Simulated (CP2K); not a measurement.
**SiHCl2O2 (SMILES [O][Si](O)(Cl)Cl): UPBE/DZVP-MOLOPT-SR-GTH (core potential)**

Aim: the energy change on altering one bond length of SiHCl2O2 at UPBE/DZVP-MOLOPT-SR-GTH (core potential), from 2 runs. 

The calculation is run with CP2K 2026.2.

1 further run of the same task is left out (set aside as unsound or not needed).

## (1) The system as given

SiHCl2O2 has 6 atoms, charge 0, and is taken as a doublet. SMILES: `[O][Si](O)(Cl)Cl`. The coordinates come from a PBE0-D4/def2-TZVP relaxation. This is one conformer, not always the lowest.

Bond lengths: O1–Si2 1.648 Å, Si2–O3 1.616 Å, Si2–Cl4 2.015 Å, Si2–Cl5 2.031 Å, O3–H6 0.960 Å. Angles: O1–Si2–O3 113.7°, O1–Si2–Cl4 113.2°, O1–Si2–Cl5 98.7°, O3–Si2–Cl4 105.7°, O3–Si2–Cl5 114.0°, Cl4–Si2–Cl5 111.7°, Si2–O3–H6 117.6°.

## (2) The energy at UPBE/DZVP-MOLOPT-SR-GTH (core potential)

The input, qs.inp:

```
&FORCE_EVAL
 METHOD Quickstep
 &DFT
  BASIS_SET_FILE_NAME BASIS_MOLOPT
  POTENTIAL_FILE_NAME GTH_POTENTIALS
  MULTIPLICITY 2
  UKS T
  &QS
   METHOD GPW
   EPS_DEFAULT 1.0E-10
  &END
  &MGRID
   CUTOFF 400
   REL_CUTOFF 50
   NGRIDS 4
  &END
  ! no periodic images
  &POISSON
   PERIODIC NONE
   POISSON_SOLVER MULTIPOLE
  &END
  &SCF
   SCF_GUESS ATOMIC
   EPS_SCF 1.0E-06
   MAX_SCF 50
   &OT
    MINIMIZER DIIS
    PRECONDITIONER FULL_ALL
   &END
   &OUTER_SCF
    EPS_SCF 1.0E-06
    MAX_SCF 8
   &END
  &END
  ! functional
  &XC
   &XC_FUNCTIONAL PBE
   &END
  &END
  ! extra output
  &PRINT
   &MOMENTS
    PERIODIC F
    REFERENCE COM
    MAX_MOMENT 1
   &END
   &MO_CUBES
    NLUMO 5
    NHOMO -1
    WRITE_CUBE F
   &END
   &HIRSHFELD OFF
   &END
  &END
 &END
 ! structure
 &SUBSYS
  &CELL
   ABC 9.8 9.9 9.9
   PERIODIC NONE
  &END
  &COORD
   UNIT bohr
   O     -2.3169932     0.3418515     2.2895922
   Si    -0.5119268     0.0778567    -0.2337591
   O      1.9878029    -1.6172276     0.2171295
   Cl    -2.3024423    -1.4913719    -3.2049755
   Cl     0.2105155     3.8021290    -0.8205191
   H      3.0124124    -1.2343691     1.6652267
  &END
  &TOPOLOGY
   &CENTER_COORDINATES
   &END
  &END
  &KIND O
   BASIS_SET DZVP-MOLOPT-SR-GTH-q6
   POTENTIAL GTH-PBE-q6
  &END
  &KIND Si
   BASIS_SET DZVP-MOLOPT-SR-GTH-q4
   POTENTIAL GTH-PBE-q4
  &END
  &KIND Cl
   BASIS_SET DZVP-MOLOPT-SR-GTH-q7
   POTENTIAL GTH-PBE-q7
  &END
  &KIND H
   BASIS_SET DZVP-MOLOPT-SR-GTH-q1
   POTENTIAL GTH-PBE-q1
  &END
 &END
&END
&GLOBAL
 PROJECT_NAME qs
 RUN_TYPE ENERGY
 PRINT_LEVEL MEDIUM
&END
```

Run with:

```
$ OMP_NUM_THREADS=1 cp2k.psmp -i qs.inp > qs.out 2>&1
```

What it wrote:

```text
CP2K| version string:                                       CP2K version 2026.2
[...]
 GLOBAL| Method name                                                        CP2K
[...]
 GLOBAL| Run type                                                         ENERGY
[...]
 DFT| Spin unrestricted (spin-polarized) Kohn-Sham calculation               UKS
 DFT| Multiplicity                                                             2
[...]
 DFT| Charge                                                                   0
[...]
 FUNCTIONAL| PBE:
 QS| Method:                                                                 GPW
[...]
 QS| Density cutoff [a.u.]:                                                200.0
[...]
 QS| Relative density cutoff [a.u.]:                                        25.0
[...]
                             - Atoms:                                          6
[...]
                             - Spherical basis functions:                     70
[...]
 Number of electrons:                                                         16
[...]
     1 OT DIIS     0.15E+00    2.9     0.08243965       -64.2611312579 -6.43E+01
[...]
     3 OT DIIS     0.15E+00    2.8     0.00000070       -66.6200363605 -1.86E-09
  *** SCF run converged in     3 steps ***
[...]
  Overlap energy of the core charge distribution:               0.00000004862972
  Self energy of the core charge distribution:               -162.14841613973999
  Core Hamiltonian energy:                                     42.01497857306306
  Hartree energy:                                              67.95048541061016
  Exchange-correlation energy:                                -14.43708425310768
  Total energy:                                               -66.62003636054474
[...]
                     Mulliken Population Analysis
 #  Atom  Element  Kind  Atomic population (alpha,beta) Net charge  Spin moment
       1     O        1         3.554256     2.695313    -0.249569     0.858943
       2     Si       2         1.744219     1.791398     0.464384    -0.047179
       3     O        1         3.163117     3.137602    -0.300719     0.025515
       4     Cl       3         3.537844     3.521849    -0.059692     0.015995
       5     Cl       3         3.584542     3.437145    -0.021688     0.147397
       6     H        4         0.416022     0.416693     0.167284    -0.000671
 # Total charge and spin       16.000000    15.000000     0.000000     1.000000
[...]
  Dipole moment [Debye]
    X=  0.1793201E+01 Y=  0.3433739E+00 Z=  0.1944048E+00  Total=      1.8361014
[...]
 HOMO - LUMO gap [eV] :    0.977167
 ENERGY| Total FORCE_EVAL ( QS ) energy [hartree]            -66.620036360544745
[...]
```

Run time: 2.6 min. Hardware: 1 thread of Intel Xeon Platinum 8223CL at 3.00GHz (Skylake/Cascade Lake), shared host; peak memory 1 GiB.

## (3) The distorted shape, same level

The input, molecule.xyz:

```xyz
6

O     -0.089089     1.177390     3.098379
Si     0.866111     1.037690     1.763079
O      2.188911     0.140690     2.001679
Cl    -1.218400    -0.789200    -1.696000
Cl     1.248411     3.008490     1.452579
H      2.731111     0.343290     2.767979
```

The input, molecule.inp:

```
&FORCE_EVAL
   METHOD Quickstep
   &DFT
      BASIS_SET_FILE_NAME BASIS_MOLOPT
      POTENTIAL_FILE_NAME GTH_POTENTIALS
      MULTIPLICITY 2
      LSD T
      &QS
         METHOD GPW
         EPS_DEFAULT 1.0E-10
      &END QS
      &MGRID
         CUTOFF 400
         REL_CUTOFF 50
         NGRIDS 4
      &END MGRID
      &POISSON
         PERIODIC NONE
         POISSON_SOLVER MULTIPOLE
      &END POISSON
      &SCF
         SCF_GUESS ATOMIC
         EPS_SCF 1.0E-06
         MAX_SCF 50
         &OT
            MINIMIZER DIIS
            PRECONDITIONER FULL_SINGLE_INVERSE
         &END OT
         &OUTER_SCF
            EPS_SCF 1.0E-06
            MAX_SCF 8
         &END OUTER_SCF
      &END SCF
      &XC
         &XC_FUNCTIONAL PBE
         &END XC_FUNCTIONAL
      &END XC
      &PRINT
         &MOMENTS
            PERIODIC F
            REFERENCE COM
            MAX_MOMENT 1
         &END MOMENTS
         &MO_CUBES
            NLUMO 5
            NHOMO -1
            WRITE_CUBE F
         &END MO_CUBES
         &HIRSHFELD OFF
         &END HIRSHFELD
      &END PRINT
   &END DFT
   &SUBSYS
      &CELL
         ABC 10.9 10.8 11.8
         PERIODIC NONE
      &END CELL
      &TOPOLOGY
         COORD_FILE_NAME molecule.xyz
         COORD_FILE_FORMAT XYZ
         &CENTER_COORDINATES
         &END CENTER_COORDINATES
      &END TOPOLOGY
      &KIND O
         BASIS_SET DZVP-MOLOPT-SR-GTH-q6
         POTENTIAL GTH-PBE-q6
      &END KIND
      &KIND Si
         BASIS_SET DZVP-MOLOPT-SR-GTH-q4
         POTENTIAL GTH-PBE-q4
      &END KIND
      &KIND Cl
         BASIS_SET DZVP-MOLOPT-SR-GTH-q7
         POTENTIAL GTH-PBE-q7
      &END KIND
      &KIND H
         BASIS_SET DZVP-MOLOPT-SR-GTH-q1
         POTENTIAL GTH-PBE-q1
      &END KIND
   &END SUBSYS
&END FORCE_EVAL

&GLOBAL
   PROJECT_NAME molecule
   RUN_TYPE ENERGY
   PRINT_LEVEL MEDIUM
&END GLOBAL
```

Run with:

```
$ OMP_NUM_THREADS=1 cp2k.psmp molecule.inp > molecule.out
```

What it wrote:

```text
CP2K| version string:                                       CP2K version 2026.2
[...]
 GLOBAL| Method name                                                        CP2K
[...]
 GLOBAL| Run type                                                         ENERGY
[...]
 DFT| Spin unrestricted (spin-polarized) Kohn-Sham calculation               UKS
 DFT| Multiplicity                                                             2
[...]
 DFT| Charge                                                                   0
[...]
 FUNCTIONAL| PBE:
 QS| Method:                                                                 GPW
[...]
 QS| Density cutoff [a.u.]:                                                200.0
[...]
 QS| Relative density cutoff [a.u.]:                                        25.0
[...]
                             - Atoms:                                          6
[...]
                             - Spherical basis functions:                     70
[...]
 Number of electrons:                                                         16
[...]
     1 OT DIIS     0.80E-01    4.7     0.08087844       -63.7709721566 -6.38E+01
[...]
     6 OT DIIS     0.80E-01    4.9     0.00000096       -66.4807069736 -7.40E-10
  *** SCF run converged in     6 steps ***
[...]
  Overlap energy of the core charge distribution:               0.00000004683606
  Self energy of the core charge distribution:               -162.14841613973999
  Core Hamiltonian energy:                                     41.74356932979374
  Hartree energy:                                              68.21440200350922
  Exchange-correlation energy:                                -14.29026221402217
  Total energy:                                               -66.48070697362316
[...]
                     Mulliken Population Analysis
 #  Atom  Element  Kind  Atomic population (alpha,beta) Net charge  Spin moment
       1     O        1         3.331058     3.016518    -0.347576     0.314541
       2     Si       2         1.612587     1.763806     0.623607    -0.151219
       3     O        1         3.154262     3.148942    -0.303204     0.005320
       4     Cl       3         3.983960     3.170159    -0.154119     0.813801
       5     Cl       3         3.512162     3.491943    -0.004104     0.020219
       6     H        4         0.405971     0.408632     0.185396    -0.002661
 # Total charge and spin       16.000000    15.000000    -0.000000     1.000000
[...]
  Dipole moment [Debye]
    X=  0.3608890E+01 Y=  0.1142136E+01 Z=  0.7792704E+00  Total=      3.8646889
[...]
 HOMO - LUMO gap [eV] :    0.024055
 ENERGY| Total FORCE_EVAL ( QS ) energy [hartree]            -66.480706973623157
[...]
```

Run time: 17 min. Hardware: 1 thread of Intel Xeon Platinum 8223CL at 3.00GHz (Skylake/Cascade Lake), shared host; peak memory 1.4 GiB.

## (4) Outcome

Level: UPBE/DZVP-MOLOPT-SR-GTH (core potential).

```
                                                           quantity         value
                                          first shape: total energy  -66.62004 Eh
                                         first shape: dipole moment        1.84 D
                    first shape: HOMO energy (highest over α and β)      -7.58 eV
                     first shape: LUMO energy (lowest over α and β)      -6.60 eV
                                                  first shape: ⟨S²⟩         0.753
                                      distorted shape: total energy  -66.48071 Eh
                                     distorted shape: dipole moment        3.86 D
                distorted shape: HOMO energy (highest over α and β)      -7.00 eV
                 distorted shape: LUMO energy (lowest over α and β)      -6.98 eV
                                              distorted shape: ⟨S²⟩         0.797
energy change with the Si2–Cl4 bond stretched from 2.015 to 4.433 Å      3.791 eV
```

In words: With the Si2–Cl4 bond stretched from 2.015 to 4.433 Å the energy rises by 3.79 eV (87 kcal/mol). The first shape isn't relaxed at this level, so the change isn't measured from a minimum.
